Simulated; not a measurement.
# NaB2: a trial structure relaxed, part 2 of 2

Where does this trial cell of NaB2 go when cell and atoms are let free?

DFT PBE, scalar-relativistic, plane waves, PAW. The steps go on from the part before.

## 4. Full relaxation

The end of the coarse run is made exact in the group found at a tolerance of 0.06 Å and reduced to its primitive cell.

The input, input.yaml:

```yaml
crystal:
  lattice:
    - [3.0390857346, 0.0, 0.0]
    - [-1.5195428673, 2.6319254504, 0.0]
    - [0.0, 0.0, 4.2996931806]
  atoms:
    - { symbol: Na, position: [0.0, 0.0, 0.0] }
    - { symbol: B, position: [0.3333333333, 0.6666666667, 0.5] }
    - { symbol: B, position: [0.6666666667, 0.3333333333, 0.5] }
basis:
  ecutwfc: 420
kpoints:
  mp_grid: { grid: [18, 18, 12] }
hamiltonian:
  xc: pbe
scf:
  occupations: { method: gaussian, width: 0.1 }
output:
  forces: true
  stress: true
  eigenvalues: true
relax:
  adjacent_minimum: "off"
  f_tol: 0.01
  max_steps: 80
  cell: { stress_tol: 0.05 }
```

Started as:

```
dft run input.yaml --threads 1 --pin off --max-ram 2560MiB --backend cpu --events-out ev --progress --plain --runs-dir out
```

Standard output, cut to the lines that bear on the results:

```text
Warning: RAYON_NUM_THREADS=1 ignored (pool sized by the plan → 1); use --threads N
[...]
Pseudopotentials: kind: paw
Pseudopotential: Na, paw, valence charge 9, recommended cutoff 420 eV (normal), Na.paw
Pseudopotential: B, paw, valence charge 3, recommended cutoff 420 eV (normal), B.paw
Functional definition: PBE
[...]
Crystal: 3 atoms, lattice volume = 34.392 Å³
Basis set: ecut = 420 eV, 651 PW (Γ), exchange–correlation on 48×48×60 points (8 copies of the dense FFT grid, shifted against one another)
Bands: 12, of which v1, the nominal top of the filled ones, is band 8 counted from 1 (7 counted from 0)
Symmetry: 24 space group operations
Space group: P6/mmm (ITA 191), of the structure as read, at distance tolerance 3.3e-5 Å
k-points: 259 of 3888
[...]
SCF iter   1: F=—  HF=-1797.326907 eV  |F-HF|=—  |Δ(HF+E_count)|=         —  Δρ=1.81e-3  dr2=9.41e-4  ethr=1.77e-3  ⟨swp⟩=5.1  Hψ=16138  notcnv=0
[...]
--- Stress (GPa, compression-positive) ---
       -0.023570       0.000000       0.000000
        0.000000      -0.023570       0.000000
        0.000000       0.000000      -0.003084
  P = ⅓ Tr σ = -0.0167 GPa (-0.167 kbar)
--- Band table (eV; the first three rows and the last of 259) ---
  k-point 0: bands = ["-45.7523", "-17.6242", "-17.6206", "-17.6206", "-4.8207", "3.0818", "7.2976", "7.2976", "7.6411", "14.3233", "14.3233", "16.2269"]
[...]
--- Relaxed structure (3 steps of the walk, 3 accepted, 1 SCFs on fresh bases) ---
  F+E_penalty+E_count = -1797.32726758 eV   max|allowed force component| = 1.974e-16 eV/Å   (the final SCF, on the basis selected at the relaxed cell)
  cell:  # Å, volume = 34.4537 Å³
    - [3.035616188397857, -4.799553487882026e-34, 0.0]
    - [-1.5178080941989285, 2.628920735291833, 0.0]
    - [0.0, 0.0, 4.317298437139906]
  atoms:
    - { symbol: Na, position: [-1.2003821750461455e-34, 8.13063363967153e-36, 0.0] }
    - { symbol: B, position: [0.33333333333333337, 0.6666666666666667, 0.5] }
    - { symbol: B, position: [0.6666666666666667, 0.33333333333333337, 0.5] }
```

Run time: 21 s. Hardware: 1 thread of Arm Neoverse V2, shared host; peak memory 0.38 GiB.

The steps of the relaxation:

```
step  energy from step 1 (eV/cell)  largest force component (eV/Å)  pressure (GPa)  volume (Å³)
   1                        0.0000                          0.0000           -0.06        34.39
   2                       -0.0003                          0.0000           -0.10        34.48
   3                       -0.0003                          0.0000           -0.02        34.45
   4                       -0.0003                          0.0000           -0.02        34.45
```

Step 1 is the start. Step 4 repeats the geometry before it on a plane-wave basis chosen anew for that cell, so its energy need not be comparable with the rows above.

|  | before | after | change |
| --- | --- | --- | --- |
| a (Å) | 3.039 | 3.036 | -0.1 % |
| b (Å) | 3.039 | 3.036 | -0.1 % |
| c (Å) | 4.300 | 4.317 | +0.4 % |
| volume (Å³/atom) | 11.46 | 11.48 | +0.2 % |
| shortest distance (Å) | 1.755 | 1.753 | -0.1 % |
| space group (0.01 Å) | P6/mmm | P6/mmm | same |

The run keeps the 24 symmetry operations of the start, so it could not have lowered the symmetry.

## 5. Changed: mp_grid.grid [9, 9, 6]

The input, input.yaml:

```yaml
crystal:
  lattice:
    - [3.0356161884, 0.0, 0.0]
    - [-1.5178080942, 2.6289207353, 0.0]
    - [0.0, 0.0, 4.3172984371]
  atoms:
    - { symbol: Na, position: [0.0, 0.0, 0.0] }
    - { symbol: B, position: [0.3333333333, 0.6666666667, 0.5] }
    - { symbol: B, position: [0.6666666667, 0.3333333333, 0.5] }
basis:
  ecutwfc: 420
kpoints:
  mp_grid: { grid: [9, 9, 6] }
hamiltonian:
  xc: pbe
scf:
  occupations: { method: gaussian, width: 0.1 }
output:
  forces: true
  eigenvalues: true
  stress: true
```

Started as:

```
dft run input.yaml --threads 1 --pin off --max-ram 2560MiB --backend cpu --events-out ev --progress --plain --runs-dir out
```

Standard output, cut to the lines that bear on the results:

```text
Warning: RAYON_NUM_THREADS=1 ignored (pool sized by the plan → 1); use --threads N
[...]
[... 4 set-up lines as earlier in the session ...]
[...]
Crystal: 3 atoms, lattice volume = 34.454 Å³
Basis set: ecut = 420 eV, 663 PW (Γ), exchange–correlation on 48×48×60 points (8 copies of the dense FFT grid, shifted against one another)
Bands: 12, of which v1, the nominal top of the filled ones, is band 8 counted from 1 (7 counted from 0)
[... 2 set-up lines as earlier in the session ...]
k-points: 48 of 486
[...]
SCF iter   1: F=—  HF=-1797.338975 eV  |F-HF|=—  |Δ(HF+E_count)|=         —  Δρ=2.01e-3  dr2=1.45e-3  ethr=1.77e-3  ⟨swp⟩=5.1  Hψ=3002  notcnv=0
[...]
SCF iter   6: F=-1797.338935 eV  HF=-1797.338935 eV  |F-HF|=8.00e-11  |Δ(HF+E_count)|=   9.92e-9  Δρ=6.03e-7  dr2=7.23e-11  ethr=6.99e-11  ⟨swp⟩=2.9  Hψ=1843  notcnv=0
[...]
SCF converged after 6 iterations
Free energy (F): -1797.338935 eV
[...]
E sigma→0 (E₀):  -1797.336454 eV
Entropy (-TS):   -0.004963 eV (-1.654 meV/atom)
Fermi energy:    5.682985 eV
[...]
--- Forces (eV/Å), atoms counted from 1 ---
  atom   1  Na    -0.00000000    -0.00000000     0.00000000
  atom   2  B     -0.00000000     0.00000000     0.00000000
  atom   3  B      0.00000000    -0.00000000     0.00000000
[...]
--- Stress (GPa, compression-positive) ---
       -0.422318       0.000000       0.000000
        0.000000      -0.422318       0.000000
        0.000000       0.000000       0.392023
  P = ⅓ Tr σ = -0.1509 GPa (-1.509 kbar)
--- Band table (eV; the first three rows and the last of 48) ---
  k-point 0: bands = ["-45.7177", "-17.5924", "-17.5847", "-17.5847", "-4.8608", "3.0653", "7.2409", "7.2409", "7.6605", "14.2716", "14.2716", "16.1986"]
[...]
```

It took 1.1 s on 1 thread of Arm Neoverse V2, shared host; peak memory 0.27 GiB.

| run | ending | energy change | pressure (GPa) | gap (eV) | force (eV/Å) | cycles | time |
| --- | --- | --- | --- | --- | --- | --- | --- |
| step 4 | converged | 0 | 0.0 | 0.00 | 0.00 | - | 21 s |
| variant | converged | -3.9 meV/atom | -0.2 | 0.00 | 0.00 | 6 | 1.1 s |

Changing the k-point mesh moves the energy by -3.9 meV/atom. Sampling errors of the energy have no fixed sign. The variant is not converged in its settings.

## 6. What came out

What follows sums up all 2 parts. Changes of volume or cell count from the first structure of part 1.

| quantity | value |
| --- | --- |
| symmetry at the end (tolerance 0.05 Å) | space group P6/mmm (No. 191) |
| conventional cell | a = 3.036 Å, b = 3.036 Å, c = 4.317 Å, α = 90.00°, β = 90.00°, γ = 120.00° |
| volume | 11.48 Å³/atom |
| energy over the elements | +0.31 eV/atom |
| gap on the mesh | none (metal) |

In words: The space group P6/mmm (No. 191) is kept, and the volume per atom shrinks by 8.3 % from the first guess. With a positive formation energy it can't be a ground state. No finished test with a distortion of lower symmetry is shown, so the end may be a saddle point.
